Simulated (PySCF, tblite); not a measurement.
**C₆H₉BF₃P: geometry, infrared bands and NMR shifts**

Aim: predict the infrared bands and NMR shifts of C₆H₉BF₃P (`C=CC1=CC[P@@H+]([B-](F)(F)F)C1`).

The runs use tblite 0.8.0 and PySCF 2.14.0, with density-fitted response routines of our own; the level of theory stands in each step. All values are computed, except where a source is named. Atoms count from 0, in the outputs and in this text.

### 1 The molecule as given

20 atoms, charge 0, multiplicity 1; geometry from: force field or distance geometry start.

Bonds of the start (Å): C0–C1 1.33, C1–C2 1.47, C2–C3 1.32, C3–C4 1.49, C4–P5 1.81, P5–B6 1.89, B6–F7 1.46, B6–F8 1.45, B6–F9 1.46, P5–C10 1.80, C10–C2 1.51, C0–H11 1.09, C0–H12 1.07, C1–H13 1.10, C3–H14 1.09, C4–H15 1.11, C4–H16 1.11, P5–H17 1.41, C10–H18 1.11, C10–H19 1.11.

### 2 Relaxing the molecule with GFN2-xTB

What the job is given:

```
{"job": {"kind": "relax", "xc": "GFN2-xTB", "basis": "xTB"}, "charge": 0, "multiplicity": 1}
C      2.810900     1.622600    -0.550000
C      2.384200     0.698900     0.299800
C      1.091900     0.006500     0.192600
C      0.716900    -0.917900     1.063900
C     -0.612700    -1.575300     0.887900
P     -1.311900    -0.768300    -0.576700
B     -2.857200     0.236400    -0.144800
F     -2.550400     1.158100     0.948100
F     -3.284900     0.981900    -1.306700
F     -3.922300    -0.672900     0.276200
C      0.099800     0.305400    -0.909300
H      2.194700     1.932100    -1.389800
H      3.763700     2.093900    -0.401300
H      3.049000     0.429500     1.128500
H      1.353700    -1.206300     1.899700
H     -0.487000    -2.658400     0.703600
H     -1.253800    -1.400900     1.772100
H     -1.525400    -1.687200    -1.622100
H     -0.209500     1.375400    -0.869200
H      0.545200     0.057200    -1.890200
```

Command:

```
$ OMP_NUM_THREADS=1 python probes_run.py task.json out
```

One launch serves the whole session: the jobs run in the order shown.

Log:

```text
step      E/eV     max force
  0    -965.13701    3.262
  1    -965.44337    1.894
  2    -965.58376    0.861
  3    -965.60976    0.464
  4    -965.62789    0.444
  5    -965.67268    0.379
  6    -965.69073    0.350
  7    -965.70452    0.252
  8    -965.71576    0.321
  9    -965.72767    0.357
 10    -965.73804    0.267
 11    -965.74447    0.181
 12    -965.74949    0.212
 13    -965.75448    0.161
 14    -965.75809    0.163
 15    -965.76033    0.104
 16    -965.76148    0.070
 17    -965.76223    0.076
 18    -965.76303    0.076
 19    -965.76388    0.060
 20    -965.76460    0.056
 21    -965.76513    0.056
 22    -965.76560    0.063
 23    -965.76620    0.072
 24    -965.76701    0.074
 25    -965.76807    0.085
 26    -965.76939    0.084
 27    -965.77088    0.091
 28    -965.77241    0.096
 29    -965.77398    0.099
 30    -965.77562    0.109
 31    -965.77736    0.130
 32    -965.77916    0.109
 33    -965.78075    0.064
 34    -965.78195    0.061
 35    -965.78283    0.075
 36    -965.78359    0.072
 37    -965.78426    0.051
 38    -965.78473    0.043
 39    -965.78499    0.034
 40    -965.78519    0.037
 41    -965.78540    0.038
 42    -965.78563    0.038
 43    -965.78585    0.036
 44    -965.78605    0.048
 45    -965.78626    0.042
 46    -965.78649    0.037
 47    -965.78674    0.037
 48    -965.78704    0.048
 49    -965.78751    0.068
 50    -965.78828    0.074
 51    -965.78926    0.072
 52    -965.79016    0.077
 53    -965.79099    0.073
 54    -965.79196    0.098
 55    -965.79301    0.092
 56    -965.79411    0.073
 57    -965.79507    0.084
 58    -965.79602    0.087
 59    -965.79724    0.101
 60    -965.79907    0.107
 61    -965.80084    0.084
 62    -965.80219    0.119
 63    -965.80320    0.079
 64    -965.80427    0.070
 65    -965.80524    0.072
 66    -965.80596    0.068
 67    -965.80660    0.056
 68    -965.80702    0.043
 69    -965.80736    0.034
 70    -965.80766    0.030
 71    -965.80789    0.026
 72    -965.80804    0.025
 73    -965.80813    0.022
 74    -965.80820    0.016
 75    -965.80825    0.017
 76    -965.80832    0.018
 77    -965.80839    0.020
 78    -965.80848    0.019
 79    -965.80854    0.018
 80    -965.80860    0.019
 81    -965.80864    0.017
 82    -965.80869    0.015
 83    -965.80875    0.025
 84    -965.80882    0.032
 85    -965.80890    0.034
 86    -965.80899    0.028
 87    -965.80906    0.018
 88    -965.80911    0.014
 89    -965.80914    0.009
```

The steps of the relaxation: (not every step is listed)

```tsv
step	energy from step 0 (eV)	largest force (eV/Å)
0	0.0000	3.2619
1	-0.3064	1.8942
2	-0.4467	0.8610
3	-0.4728	0.4642
4	-0.4909	0.4438
5	-0.5357	0.3788
6	-0.5537	0.3499
7	-0.5675	0.2522
8	-0.5788	0.3214
15	-0.6233	0.1039
22	-0.6286	0.0629
29	-0.6370	0.0992
36	-0.6466	0.0723
43	-0.6488	0.0362
50	-0.6513	0.0738
57	-0.6581	0.0840
64	-0.6673	0.0702
71	-0.6709	0.0258
78	-0.6715	0.0189
84	-0.6718	0.0322
85	-0.6719	0.0337
86	-0.6720	0.0276
87	-0.6721	0.0176
88	-0.6721	0.0142
89	-0.6721	0.0092
```

Close pairs (by a distance rule), those that changed most:

```tsv
bond	before (Å)	after (Å)	change (Å)
P5–B6	1.893	2.147	+0.253
B6–F9	1.462	1.342	-0.120
B6–F7	1.462	1.357	-0.105
B6–F8	1.445	1.343	-0.103
P5–C10	1.805	1.838	+0.034
C4–P5	1.813	1.842	+0.029
C1–C2	1.470	1.449	-0.021
C10–H18	1.115	1.095	-0.020
```

The final coordinates are the input of the step that follows.

### 3 Harmonic vibrations with GFN2-xTB

What the job is given:

```
{"job": {"kind": "ir", "xc": "GFN2-xTB", "basis": "xTB"}, "charge": 0, "multiplicity": 1}
C      2.842850     1.586288    -0.600354
C      2.492065     0.540021     0.140194
C      1.166625    -0.042393     0.189116
C      0.803731    -1.005086     1.040233
C     -0.625350    -1.454113     1.008569
P     -1.286896    -0.772418    -0.569313
B     -3.180661     0.202196    -0.301845
F     -2.786862     1.001259     0.722284
F     -3.441627     0.853837    -1.446345
F     -4.067860    -0.744829     0.040102
C      0.070623     0.457669    -0.724022
H      2.148280     2.101007    -1.241590
H      3.845781     1.975093    -0.579382
H      3.222742     0.065121     0.781706
H      1.470453    -1.434555     1.770964
H     -0.739382    -2.538769     1.059077
H     -1.185065    -1.021144     1.846081
H     -0.858803    -1.748541    -1.474143
H     -0.290869     1.434958    -0.387705
H      0.395078     0.555079    -1.761333
```

Log:

```text
mode    cm-1     km/mol
  1       9.8      0.31
  2      39.4      2.51
  3      53.0      1.33
  4     110.5      0.29
  5     122.0      3.09
  6     174.8      7.68
  7     194.1      7.30
  8     230.6      2.65
  9     237.8      1.79
 10     252.9     26.00
 11     392.0      1.41
 12     397.1     12.86
 13     398.9     14.40
 14     422.0      5.16
 15     489.9      3.75
 16     494.3    528.22
 17     575.2      1.69
 18     647.2      3.08
 19     697.7     24.58
 20     716.1     21.34
 21     753.2     13.20
 22     784.2    131.92
 23     792.5     18.29
 24     811.6    113.93
 25     868.8      1.23
 26     891.5     10.92
 27     895.1      4.10
 28     915.4      7.73
 29    1000.8      5.25
 30    1006.8     16.96
 31    1024.7     11.22
 32    1070.7      3.12
 33    1080.3      7.78
 34    1120.6    378.19
 35    1160.4     36.73
 36    1170.6    305.47
 37    1192.6     12.17
 38    1212.9      0.93
 39    1290.2      6.20
 40    1299.0      2.82
 41    1403.3      3.70
 42    1409.5     11.71
 43    1419.0      4.06
 44    1662.8     17.81
 45    1664.7      5.18
 46    2249.6    246.38
 47    2913.5      2.89
 48    2934.8      2.61
 49    2965.7     10.54
 50    2973.3      5.05
 51    3061.2     25.75
 52    3099.0     25.08
 53    3116.1     10.28
 54    3141.3     38.12
```

Which atoms move in the most intense modes:

```tsv
cm⁻¹	km/mol	atoms
494	528.2	B6 57 %, F7 11 %, F9 11 %, F8 11 %
784	131.9	H14 34 %
812	113.9	H14 22 %, F7 14 %, B6 12 %, F8 10 %
1121	378.2	B6 71 %, F7 14 %
1160	36.7	H18 25 %, H14 13 %, C2 11 %
1171	305.5	B6 67 %, F9 13 %, F8 12 %
2250	246.4	H17 97 %
3141	38.1	H12 54 %, H11 35 %
```

### 4 Shielding tensors: PBE0/pcSseg-1

Same as in step 3 but for these lines:

```diff
@@ -1,2 +1,2 @@
-{"job": {"kind": "ir", "xc": "GFN2-xTB", "basis": "xTB"}, "charge": 0, "multiplicity": 1}
+{"job": {"kind": "nmr", "xc": "PBE0", "basis": "pcSseg-1"}, "charge": 0, "multiplicity": 1}
 C      2.842850     1.586288    -0.600354
```

Method: GIAO PBE0/pcSseg-1 NMR shielding, non-relativistic, gas phase.

Log:

```text
coarse grid: 18064 points
cycle   1  E = -898.9420577160  dE =  1.540e+00  |g| = 8.504e-01  |ddm| = 4.179e+00
cycle   2  E = -898.8577128506  dE =  8.434e-02  |g| = 1.164e+00  |ddm| = 1.407e+00
cycle   3  E = -899.0688426934  dE = -2.111e-01  |g| = 5.922e-02  |ddm| = 7.927e-01
cycle   4  E = -899.0693191667  dE = -4.765e-04  |g| = 3.794e-02  |ddm| = 7.751e-02
cycle   5  E = -899.0695944609  dE = -2.753e-04  |g| = 1.394e-02  |ddm| = 4.262e-02
cycle   6  E = -899.0696423138  dE = -4.785e-05  |g| = 3.956e-03  |ddm| = 1.681e-02
cycle   7  E = -899.0696461383  dE = -3.824e-06  |g| = 9.258e-04  |ddm| = 4.306e-03
final grid: 173544 points
cycle   8  E = -899.1465197426  dE = -7.280e-05  |g| = 8.810e-03  |ddm| = 3.940e-02
cycle   9  E = -899.1465119329  dE =  7.810e-06  |g| = 1.055e-02  |ddm| = 1.740e-02
cycle  10  E = -899.1465379781  dE = -2.605e-05  |g| = 1.050e-03  |ddm| = 1.054e-02
cycle  11  E = -899.1465382018  dE = -2.237e-07  |g| = 4.247e-04  |ddm| = 1.296e-03
cycle  12  E = -899.1465382421  dE = -4.035e-08  |g| = 1.388e-04  |ddm| = 4.481e-04
cycle  13  E = -899.1465382466  dE = -4.504e-09  |g| = 3.621e-05  |ddm| = 1.511e-04
cycle  14  E = -899.1465382469  dE = -3.110e-10  |g| = 1.100e-05  |ddm| = 4.643e-05
converged SCF energy = -899.1465382469

GIAO shielding tensors (ppm)
atom      isotropic    diamagn.    paramagn.     s11        s22        s33       span
  0 C       62.688     256.045    -193.357    -42.749     63.299    167.514    210.263
  1 C       45.993     249.501    -203.508    -67.070     50.418    154.632    221.702
  2 C       37.431     263.392    -225.960    -63.768     48.481    127.581    191.349
  3 C       50.205     255.847    -205.641    -39.919     59.472    131.062    170.982
  4 C      157.229     256.984     -99.755    131.505    157.380    182.803     51.298
  5 P      379.144     970.452    -591.309    282.731    423.567    431.132    148.401
  6 B       99.783     187.897     -88.115     88.249    102.575    108.524     20.276
  7 F      302.267     473.196    -170.929    252.578    294.195    360.028    107.450
  8 F      307.018     466.773    -159.755    248.956    307.072    365.025    116.069
  9 F      307.891     463.969    -156.078    249.237    309.404    365.031    115.795
 10 C      159.898     255.908     -96.010    135.864    161.361    182.470     46.607
 11 H       26.178      33.404      -7.227     23.017     24.366     31.150      8.133
 12 H       26.088      27.134      -1.047     24.347     24.864     29.052      4.705
 13 H       24.798      30.479      -5.681     22.367     23.700     28.328      5.961
 14 H       25.687      33.963      -8.276     23.004     26.597     27.460      4.456
 15 H       28.994      31.100      -2.106     24.065     26.769     36.148     12.083
 16 H       28.460      31.720      -3.260     23.546     27.551     34.283     10.736
 17 H       27.276      31.296      -4.020     23.284     24.611     33.934     10.650
 18 H       28.603      33.644      -5.041     22.907     28.955     33.946     11.039
 19 H       29.128      33.908      -4.780     23.871     28.130     35.385     11.515
```

It took 67 s on 1 thread of Arm Neoverse V1, shared host; peak memory 1.1 GiB.

Shifts follow as δ = σ(reference) − σ, with reference shieldings (ppm) from runs at the same level and on the same kind of geometry: ¹H TMS 31.72, ¹³C TMS 186.9, ¹⁹F CFCl3 170.9, ³¹P H3PO4 318.4, ¹¹B BF3·OEt2 100.1. The references are single molecules in the gas phase. Atoms listed in one row are averaged.

```tsv
atoms	environment	σ (ppm)	δ (ppm)	δ scaled to CDCl3
C2	fully substituted alkene carbon	37.4	149.5	144.0
C1	alkene CH	46.0	140.9	135.6
C3	alkene CH	50.2	136.7	131.5
C0	terminal =CH2 carbon	62.7	124.2	119.3
C4	allylic sp3 CH2 bonded to P	157.2	29.7	27.1
C10	allylic sp3 CH2 bonded to P	159.9	27.0	24.5
H13	hydrogen on an alkene CH	24.80	6.92	6.63
H14	hydrogen on an alkene CH	25.69	6.03	5.79
H12	hydrogen on a terminal =CH2 carbon	26.09	5.63	5.41
H11	hydrogen on a terminal =CH2 carbon	26.18	5.54	5.33
H17	hydrogen on a phosphorus bonded to 2 C, B, in a 5-membered ring	27.28	4.44	–
H16	hydrogen on an allylic sp3 CH2 bonded to P	28.46	3.26	3.18
H18	hydrogen on an allylic sp3 CH2 bonded to P	28.60	3.11	3.04
H15	hydrogen on an allylic sp3 CH2 bonded to P	28.99	2.72	2.67
H19	hydrogen on an allylic sp3 CH2 bonded to P	29.13	2.59	2.55
P5	phosphorus bonded to 2 C, B, H, in a 5-membered ring	379.1	-60.8	–
B6	boron bonded to 3 F, P	99.8	0.3	–
F7, F8, F9	fluorine bonded to B	305.7	-134.8	–
```

The scaled column applies a straight-line fit of computed shieldings to shifts measured in CDCl3, and one for carbons that bear F (root-mean-square error 0.16 ppm for H, 1.9 ppm for C).

The run also stored atomic charges by several schemes (e):

```tsv
atoms	Mulliken	IAO	Hirshfeld	ESP fit
C0	-0.12	-0.31	-0.09	-0.27
C1	-0.12	-0.14	-0.05	-0.32
C2	-0.28	0.00	0.00	0.18
C3	-0.05	-0.16	-0.04	-0.28
C4	-0.37	-0.45	-0.10	-0.09
P5	0.19	0.68	0.31	0.12
B6	0.88	0.68	0.21	0.66
F7, F8, F9	-0.35	-0.38	-0.19	-0.33
C10	-0.34	-0.46	-0.10	-0.22
```

Mayer bond orders: C0–C1 1.92, C1–C2 1.12, C2–C3 1.76, C3–C4 1.03, C4–P5 0.97, P5–B6 0.35, B6–F7 0.95, B6–F8 1.01, B6–F9 1.02, P5–C10 0.96, C10–C2 1.03.

Ring of atoms C2, C3, C4, P5, C10: NICS(0) -3.3, NICS(1) -3.7, NICS(1)zz -2.0 ppm.

Orbitals, density, ELF and potential are computed afterwards from the orbital file.

Frontier orbitals at PBE0/pcSseg-1, with the share of their density that lies nearest to each atom:

```tsv
orbital	energy (eV)	lies on
HOMO	-7.20	C0, C3 about 25 % each; C2 16 %; C1 11 %
LUMO	-1.36	C0, C3 about 22 % each; C1, C2 about 14 % each
```

ELF in a plane through or near 12 of the atoms.

Ten even steps from '0' (0.00) to '9' (1.00):
```
0000000000000000000000000000
0000000000000000000000000000
0000000000000000000000000000
0000000000000000001221000000
0000000388000000015776200000
0000000799200110017887300000
0001874799303772005885000000
0007999278006983112222220000
0007999524015475455017762000
0002884685558656477366482000
0000001514933403555148861000
0000008996558635851004420000
0000029995152182451000000000
0000019970273282351000000000
0000000100899724761000000000
0000000000999602651000000000
0000000000587100110000000000
0000000000000000000000000000
0000000000000000000000000000
0000000000000000000000000000
```
The map spans 13.7 Å across and 10.2 Å up, centred on the molecule. Atoms in the plane (x, y in Å): C0 (-3.2, 1.0), C1 (-2.5, -0.2), C2 (-1.1, -0.4), C3 (-0.5, -1.6), C4 (1.0, -1.6), B6 (3.0, 1.0), F8 (3.1, 2.3), F9 (4.1, 0.3), H11 (-2.6, 1.9), H12 (-4.2, 1.0), H13 (-3.1, -1.1), H14 (-1.0, -2.5).

On the surface of density 0.002 e/bohr³ the electrostatic potential runs from -1.45 V near F8 to 1.41 V near H17.

### 5 Outcome

| quantity | value |
| --- | --- |
| strongest single infrared mode (GFN2-xTB) | 494 cm⁻¹, 528 km/mol |
| zero-point energy (GFN2-xTB) | 87.2 kcal/mol |
| ¹³C shifts against TMS (PBE0/pcSseg-1) | 149.5, 140.9, 136.7, 124.2, 29.7, 27.0 ppm |
| ¹H shifts against TMS (PBE0/pcSseg-1) | 6.92, 6.03, 5.63, 5.54, 4.44, 3.26, 3.11, 2.72, 2.59 ppm |
| ³¹P shifts against H3PO4 (PBE0/pcSseg-1) | -60.8 ppm |
| ¹¹B shifts against BF3·OEt2 (PBE0/pcSseg-1) | 0.3 ppm |
| ¹⁹F shifts against CFCl3 (PBE0/pcSseg-1) | -134.8 ppm |
| surface potential, least and greatest | -1.45 V and 1.41 V |

What this shows: Relaxing lowered the energy by 0.672 eV in 89 steps; the bonded pair that moved most is P5–B6, from 1.893 to 2.147 Å. All 54 modes are real, so the xTB geometry is a minimum. The strongest single mode, at 494 cm⁻¹, moves mainly B6. Unscaled tight-binding wavenumbers are off by several per cent, some by more. Its intensities can rank the bands wrongly. By nearest atom (PBE0/pcSseg-1), the HOMO sits on C0, C3 about 25 % each; C2 16 % and the LUMO on C0, C3 about 22 % each; C1, C2 about 14 % each.
